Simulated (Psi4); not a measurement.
# M06-L/def2-SVP (core potential, sweep point 2) run of C2H6FIn (SMILES C[CH](F)[InH2])

Aim: the vertical ionisation energy of C2H6FIn at M06-L/def2-SVP (core potential, sweep point 2), from 2 runs. The job is set up through a Python script.

Program for the calculation: Psi4 1.11.

## 1. The molecule

C2H6FIn: 10 atoms, total charge 0, spin state singlet. As SMILES, `C[CH](F)[InH2]`. Geometry: relaxed at PBE0-D4/def2-TZVP.

Bond lengths: C1–C2 1.503 Å, C2–F3 1.414 Å, C2–In4 2.197 Å, C1–H5 1.095 Å, C1–H6 1.092 Å, C1–H7 1.094 Å, C2–H8 1.094 Å, In4–H9 1.729 Å, In4–H10 1.726 Å. Some angles: C1–C2–F3 108.7°, C1–C2–In4 116.7°, F3–C2–In4 102.3°, C1–C2–H8 110.5°, F3–C2–H8 105.8°, In4–C2–H8 111.9°, C2–C1–H5 111.0°, C2–C1–H6 111.9°, C2–C1–H7 109.8°, C2–In4–H9 117.1°.

## 2. A single-point energy at M06-L/def2-SVP (core potential, sweep point 2)

Contents of c2h6fin.py:

```python
import psi4

psi4.set_memory(1600000000)
psi4.set_num_threads(1)
psi4.set_output_file('psi4.out', False)

molecule = psi4.geometry("""
C     -0.140800     1.253600    -0.575200
C      0.633800     0.180000     0.137200
F      0.870200     0.597100     1.467800
In    -0.385200    -1.745500     0.423800
H      0.391300     2.210500    -0.541500
H     -1.131900     1.397600    -0.139100
H     -0.271900     0.979300    -1.626600
H      1.621200     0.055100    -0.315800
H     -2.079900    -1.696200     0.762700
H      0.493100    -3.231500     0.406600
symmetry c1
""")

psi4.set_options({
    'basis': 'def2-SVP',
    'puream': True,
    'scf_type': 'pk',
    'dft_radial_points': 99,
    'dft_spherical_points': 590,
})

energy_value, wavefunction = psi4.energy('m06-l', return_wfn=True)
print('E =', round(energy_value, 9))
```

Launch:

```sh
python c2h6fin.py
```

psi4.out:

```text
[...]
    !!!  WARNING: ECP capability is in beta. Please check occupations closely.  !!!
[...]
  Running in c1 symmetry.
[...]
  Nuclear repulsion =  190.900305887032346
[...]
  Multiplicity = 1
[...]
  Nalpha       = 24
  Nbeta        = 24
[...]
    Number of basis functions: 98
[...]
   @RKS iter   1:  -369.41576784094582   -9.28939e-01   7.46419e-03 DIIS/ADIIS
[...]
   @RKS iter   9:  -369.72010660318580   -1.07080e-07   9.36153e-07 DIIS
[...]
    Orbital Energies [Eh]
    ---------------------
    Doubly Occupied:
       1A    -24.472782     2A    -10.112592     3A    -10.059713
       4A     -4.586497     5A     -3.012593     6A     -2.996482
       7A     -2.996294     8A     -1.130538     9A     -0.724763
      10A     -0.714614    11A     -0.712214    12A     -0.711137
      13A     -0.706579    14A     -0.695787    15A     -0.561211
      16A     -0.445630    17A     -0.426111    18A     -0.405781
      19A     -0.365113    20A     -0.353831    21A     -0.342026
      22A     -0.293913    23A     -0.261622    24A     -0.214873
[...]
  @RKS Final Energy:  -369.72010660318580
   => Energetics <=
    Nuclear Repulsion Energy =            190.9003058870323457
    One-Electron Energy =                -960.4515252389174975
    Two-Electron Energy =                 440.2337318320951454
    DFT Exchange-Correlation Energy =     -40.4026190833958054
    Empirical Dispersion Energy =           0.0000000000000000
    VV10 Nonlocal Energy =                  0.0000000000000000
    Total Energy =                       -369.7201066031857977
[...]
 Multipole Moments:
 ------------------------------------------------------------------------------------
     Multipole            Electronic (a.u.)      Nuclear  (a.u.)        Total (a.u.)
 ------------------------------------------------------------------------------------
 L = 1.  Multiply by 2.5417464519 to convert [e a0] to [Debye]
 Dipole X            :        -15.9262687           15.8684923           -0.0577764
 Dipole Y            :        -51.9942113           51.9318462           -0.0623651
 Dipole Z            :          3.9105579           -4.5829007           -0.6723429
 Magnitude           :                                                    0.6776964
[...]
```

The script printed:

```text
E = -369.720106603
```

It took 57 s on 1 thread of Intel Xeon Platinum 8259CL at 2.50GHz (Skylake/Cascade Lake), shared host; peak memory 0.85 GiB.

## 3. The doublet cation at the same level

Contents of run.py:

```python
import psi4

psi4.set_memory(1600000000)
psi4.set_num_threads(1)
psi4.set_output_file('run.log', False)

m = psi4.geometry("""
1 2
C     -0.140800     1.253600    -0.575200
C      0.633800     0.180000     0.137200
F      0.870200     0.597100     1.467800
In    -0.385200    -1.745500     0.423800
H      0.391300     2.210500    -0.541500
H     -1.131900     1.397600    -0.139100
H     -0.271900     0.979300    -1.626600
H      1.621200     0.055100    -0.315800
H     -2.079900    -1.696200     0.762700
H      0.493100    -3.231500     0.406600
units angstrom
symmetry c1
""")

psi4.set_options({
    'basis': 'def2-SVP',
    'reference': 'uks',
    'puream': True,
    'scf_type': 'pk',
    'dft_radial_points': 99,
    'dft_spherical_points': 590,
    'maxiter': 100,
})

e_tot = psi4.energy("M06-L", molecule=m)
print('E =', round(e_tot, 9))
for k, v in sorted(psi4.core.scalar_variables().items()):
    print(f'{k:45s} {v:18.10f}')
```

Launch:

```sh
python run.py
```

run.log:

```text
[...]
    !!!  WARNING: ECP capability is in beta. Please check occupations closely.  !!!
[...]
  Running in c1 symmetry.
[...]
  Nuclear repulsion =  190.900305887032346
[...]
  Multiplicity = 2
[...]
  Nalpha       = 24
  Nbeta        = 23
[...]
    Number of basis functions: 98
[...]
   @UKS iter   1:  -369.17801220402941   -6.91184e-01   6.35352e-03 DIIS/ADIIS
[...]
   @UKS iter  11:  -369.39500857150915   -5.89601e-08   6.54205e-07 DIIS
[...]
   @S^2 Observed:                7.536526912E-01
[...]
    Orbital Energies [Eh]
    ---------------------
    Alpha Occupied:
       1A    -24.739623     2A    -10.390254     3A    -10.271009
       4A     -4.821748     5A     -3.244502     6A     -3.238069
       7A     -3.228278     8A     -1.388895     9A     -0.970197
      10A     -0.949869    11A     -0.945442    12A     -0.944139
      13A     -0.940168    14A     -0.930156    15A     -0.802091
      16A     -0.695399    17A     -0.677939    18A     -0.645131
      19A     -0.584570    20A     -0.576921    21A     -0.558698
      22A     -0.535829    23A     -0.477509    24A     -0.470575
    Alpha Virtual:
      25A     -0.273868    26A     -0.223289    27A     -0.141933
[...]
  @UKS Final Energy:  -369.39500857150915
   => Energetics <=
    Nuclear Repulsion Energy =            190.9003058870323457
    One-Electron Energy =                -949.2112441998003760
    Two-Electron Energy =                 428.9811452088864598
    DFT Exchange-Correlation Energy =     -40.0652154676275813
    Empirical Dispersion Energy =           0.0000000000000000
    VV10 Nonlocal Energy =                  0.0000000000000000
    Total Energy =                       -369.3950085715091518
[...]
 Multipole Moments:
 ------------------------------------------------------------------------------------
     Multipole            Electronic (a.u.)      Nuclear  (a.u.)        Total (a.u.)
 ------------------------------------------------------------------------------------
 L = 1.  Multiply by 2.5417464519 to convert [e a0] to [Debye]
 Dipole X            :        -15.6675366           15.8684923            0.2009556
 Dipole Y            :        -51.1437846           51.9318462            0.7880616
 Dipole Z            :          3.5850519           -4.5829007           -0.9978488
 Magnitude           :                                                    1.2872943
[...]
```

On the terminal:

```text
E = -369.395008572
CURRENT ENERGY                                   -369.3950085715
CURRENT REFERENCE ENERGY                         -369.3950085715
DD SOLVATION ENERGY                                 0.0000000000
DFT FUNCTIONAL TOTAL ENERGY                      -369.3950085715
DFT TOTAL ENERGY                                 -369.3950085715
DFT VV10 ENERGY                                     0.0000000000
DFT XC ENERGY                                     -40.0652154676
GRID ELECTRONS ALPHA                               24.0000003188
GRID ELECTRONS BETA                                23.0000003837
GRID ELECTRONS TOTAL                               47.0000007026
NUCLEAR REPULSION ENERGY                          190.9003058870
ONE-ELECTRON ENERGY                              -949.2112441998
PCM POLARIZATION ENERGY                             0.0000000000
PE ENERGY                                           0.0000000000
SCF ITERATION ENERGY                             -369.3950085715
SCF ITERATIONS                                     11.0000000000
SCF TOTAL ENERGY                                 -369.3950085715
TWO-ELECTRON ENERGY                               428.9811452089
XC GRID RADIAL POINTS                              99.0000000000
XC GRID SPHERICAL POINTS                          590.0000000000
XC GRID TOTAL POINTS                           553231.0000000000
```

It took 89 s on 1 thread of Intel Xeon Platinum 8259CL at 2.50GHz (Skylake/Cascade Lake), shared host; peak memory 0.86 GiB.

## 4. What came out

Level: M06-L/def2-SVP (core potential, sweep point 2).

| quantity | value |
| --- | --- |
| singlet C2H6FIn: total energy | -369.72011 Eh |
| singlet C2H6FIn: dipole moment | 1.72 D |
| singlet C2H6FIn: HOMO energy | -5.85 eV |
| singlet C2H6FIn: LUMO energy | -2.03 eV |
| singlet C2H6FIn: HOMO–LUMO gap | 3.82 eV |
| doublet cation: total energy | -369.39501 Eh |
| doublet cation: HOMO energy (highest over α and β) | -12.52 eV |
| doublet cation: LUMO energy (lowest over α and β) | -11.72 eV |
| doublet cation: ⟨S²⟩ | 0.754 |
| vertical ionisation energy (to the doublet cation) | 8.846 eV |

**Reading.** Removing an electron at fixed nuclei costs 8.85 eV (854 kJ/mol). The negative HOMO energy of the first species, 5.85 eV, lies 3.00 eV below that difference.
